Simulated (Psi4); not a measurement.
**MP2/def2-SVP (core potential) run of C2H3IO (acetyl iodide)**

Aim: the vertical ionisation energy of C2H3IO (acetyl iodide) at MP2/def2-SVP (core potential), from 2 runs. 

The calculation is run with Psi4 1.11.

4 further runs of the same task are left out: 4 that didn't finish.

## 1. The structure to begin with

C2H3IO has 7 atoms, charge 0, and is taken as a singlet. SMILES: `CC(=O)I`. The shape is that of a PBE0-D4/def2-TZVP optimisation.

Bond lengths: C1–C2 1.492 Å, C2–O3 1.175 Å, C2–I4 2.199 Å, C1–H5 1.090 Å, C1–H6 1.091 Å, C1–H7 1.091 Å. Angles: C1–C2–O3 128.0°, C1–C2–I4 111.9°, O3–C2–I4 120.1°, C2–C1–H5 109.4°, C2–C1–H6 109.1°, C2–C1–H7 109.2°, H5–C1–H6 110.8°, H5–C1–H7 110.9°, H6–C1–H7 107.4°.

## 2. The energy at MP2/def2-SVP (core potential)

c2h3io.xyz reads:

```xyz
7
C2H3IO
C      0.277370     0.648510     0.166290
C     -0.028820    -0.802950     0.010000
O      0.563400    -1.718600     0.448230
I     -1.828630    -1.133420    -1.209190
H      1.171460     0.766400     0.779250
H      0.422220     1.091970    -0.820090
H     -0.576990     1.148110     0.625510
```

calc.py reads:

```python
import psi4

psi4.set_memory(1600000000)
psi4.set_num_threads(1)
psi4.set_output_file('run.log', False)

with open('c2h3io.xyz') as f:
    atoms = ''.join(f.readlines()[2:])
geom = psi4.geometry('0 1\n' + atoms + 'symmetry c1')

psi4.set_options(dict(puream=True, e_convergence=1e-09, d_convergence=1e-08, scf_type='pk', num_frozen_docc=7, mp2_type='conv'))

e_tot, wfn = psi4.energy('mp2/def2-SVP', return_wfn=True)
print(f'total energy {e_tot:.8f} hartree = {e_tot * 27.211386:.5f} eV')
```

The run is started by

```console
$ python calc.py
```

run.log:

```text
[...]
    !!!  WARNING: ECP capability is in beta. Please check occupations closely.  !!!
[...]
  Running in c1 symmetry.
[...]
  Nuclear repulsion =  172.521789795814897
[...]
  Multiplicity = 1
[...]
  Nalpha       = 24
  Nbeta        = 24
[...]
    Number of basis functions: 83
[...]
   @RHF iter   1:  -448.72568677502659   -3.82343e+00   6.07624e-03 DIIS/ADIIS
[...]
   @RHF iter  14:  -448.87429142341176   -1.39266e-11   8.87236e-09 DIIS
[...]
    Orbital Energies [Eh]
    ---------------------
    Doubly Occupied:
       1A    -20.603578     2A    -11.407756     3A    -11.276723
       4A     -7.734702     5A     -5.590604     6A     -5.579559
       7A     -5.578891     8A     -2.285984     9A     -2.281316
      10A     -2.280609    11A     -2.269362    12A     -2.269353
      13A     -1.446472    14A     -1.050033    15A     -0.909607
      16A     -0.760862    17A     -0.675218    18A     -0.663686
      19A     -0.645798    20A     -0.577726    21A     -0.555217
      22A     -0.405097    23A     -0.376472    24A     -0.373361
[...]
  @RHF Final Energy:  -448.87429142341176
   => Energetics <=
    Nuclear Repulsion Energy =            172.5217897958148967
    One-Electron Energy =               -1067.5961905292310803
    Two-Electron Energy =                 446.2001093100043931
    Total Energy =                       -448.8742914234117620
[...]
 Multipole Moments:
 ------------------------------------------------------------------------------------
     Multipole            Electronic (a.u.)      Nuclear  (a.u.)        Total (a.u.)
 ------------------------------------------------------------------------------------
 L = 1.  Multiply by 2.5417464519 to convert [e a0] to [Debye]
 Dipole X            :        -43.6191458           43.7940681            0.1749223
 Dipole Y            :        -14.0668120           15.2296697            1.1628577
 Dipole Z            :        -29.3205672           29.3973936            0.0768264
 Magnitude           :                                                    1.1784474
[...]
	SCS-MP2 Total Energy (a.u.)        :  -449.43352886655475
	SOS-MP2 Total Energy (a.u.)        :  -449.38211740485076
	SCSN-MP2 Total Energy (a.u.)       :  -449.14574394120876
[...]
	SOS-PI-MP2 Total Energy (a.u.)     :  -449.46675506842394
[...]
	MP2 Total Energy (a.u.)            :  -449.45171412638956
[...]
```

The script printed:

```text
total energy -449.45171413 hartree = -12230.20408 eV
```

Wall time 5.1 s (1 thread of Intel Xeon 6975P-C (Granite Rapids), shared host); peak memory 0.4 GiB.

## 3. The doublet cation at the same level

calc.py reads:

```python
import psi4

psi4.set_memory(1600000000)
psi4.set_num_threads(1)
psi4.core.set_output_file('psi4.out', False)

m = psi4.geometry("""
1 2
C      0.277370     0.648510     0.166290
C     -0.028820    -0.802950     0.010000
O      0.563400    -1.718600     0.448230
I     -1.828630    -1.133420    -1.209190
H      1.171460     0.766400     0.779250
H      0.422220     1.091970    -0.820090
H     -0.576990     1.148110     0.625510
units angstrom
symmetry c1
""")

psi4.set_options({
    'basis': 'def2-SVP',
    'reference': 'uhf',
    'puream': True,
    'e_convergence': 1e-09,
    'd_convergence': 1e-08,
    'scf_type': 'pk',
    'num_frozen_docc': 7,
    'mp2_type': 'conv',
    'maxiter': 100,
})

result = psi4.energy("mp2")
print('E =', round(result, 9))
```

The run is started by

```console
$ python calc.py
```

psi4.out:

```text
[...]
    !!!  WARNING: ECP capability is in beta. Please check occupations closely.  !!!
[...]
  Running in c1 symmetry.
[...]
  Nuclear repulsion =  172.521789795814897
[...]
  Multiplicity = 2
[...]
  Nalpha       = 24
  Nbeta        = 23
[...]
    Number of basis functions: 83
[...]
   @UHF iter   1:  -448.41837241016947   -3.51611e+00   5.43761e-03 DIIS/ADIIS
[...]
   @UHF iter  30:  -448.54133883700007   -2.72848e-12   7.92168e-09 DIIS
[...]
   @S^2 Observed:                7.616444130E-01
[...]
    Orbital Energies [Eh]
    ---------------------
    Alpha Occupied:
       1A    -20.826645     2A    -11.627021     3A    -11.463048
       4A     -8.045626     5A     -5.907475     6A     -5.891529
       7A     -5.881237     8A     -2.599328     9A     -2.596974
      10A     -2.586949    11A     -2.576189    12A     -2.575256
      13A     -1.660818    14A     -1.262892    15A     -1.199241
      16A     -0.969170    17A     -0.885123    18A     -0.871634
      19A     -0.843129    20A     -0.773781    21A     -0.748911
      22A     -0.707650    23A     -0.654438    24A     -0.640674
    Alpha Virtual:
      25A     -0.137842    26A     -0.087690    27A      0.012288
[...]
  @UHF Final Energy:  -448.54133883700007
   => Energetics <=
    Nuclear Repulsion Energy =            172.5217897958148967
    One-Electron Energy =               -1055.4432269190751867
    Two-Electron Energy =                 434.3800982862601927
    Total Energy =                       -448.5413388370000689
  UHF NO Occupations:
  HONO-2 :   22  A 1.9982039
  HONO-1 :   23  A 1.9961556
[...]
 Multipole Moments:
 ------------------------------------------------------------------------------------
     Multipole            Electronic (a.u.)      Nuclear  (a.u.)        Total (a.u.)
 ------------------------------------------------------------------------------------
 L = 1.  Multiply by 2.5417464519 to convert [e a0] to [Debye]
 Dipole X            :        -43.6200048           43.7940681            0.1740633
 Dipole Y            :        -13.9986722           15.2296697            1.2309975
 Dipole Z            :        -29.3238162           29.3973936            0.0735774
 Magnitude           :                                                    1.2454182
[...]
	SCS-MP2 Total Energy (a.u.)        :  -449.08377224584211
	SOS-MP2 Total Energy (a.u.)        :  -449.07556932628762
	SCSN-MP2 Total Energy (a.u.)       :  -448.80163002020475
[...]
	SOS-PI-MP2 Total Energy (a.u.)     :  -449.11666397930969
[...]
	MP2 Total Energy (a.u.)            :  -449.10017808495115
[...]
```

Standard output:

```text
E = -449.100178085
```

It took 6.3 s on 1 thread of Intel Xeon 6975P-C (Granite Rapids), shared host; peak memory 0.4 GiB.

## 4. Results

Level: MP2/def2-SVP (core potential), 7 core orbitals frozen.

| quantity | value |
| --- | --- |
| singlet C2H3IO: total energy | -449.45171 Eh |
| singlet C2H3IO: HOMO energy (Hartree–Fock orbitals) | -10.16 eV |
| singlet C2H3IO: LUMO energy (Hartree–Fock orbitals) | 2.62 eV |
| singlet C2H3IO: HOMO–LUMO gap (Hartree–Fock orbitals) | 12.78 eV |
| singlet C2H3IO: correlation energy (7 core orbitals frozen) | -577.4 mEh |
| doublet cation: total energy | -449.10018 Eh |
| doublet cation: HOMO energy (Hartree–Fock orbitals) (highest over α and β) | -17.21 eV |
| doublet cation: LUMO energy (Hartree–Fock orbitals) (lowest over α and β) | -8.01 eV |
| doublet cation: correlation energy (7 core orbitals frozen) | -558.8 mEh |
| doublet cation: ⟨S²⟩ of the reference determinant | 0.762 |
| vertical ionisation energy (to the doublet cation) | 9.566 eV |

What this shows: The vertical ionisation energy comes to 9.57 eV (923 kJ/mol).
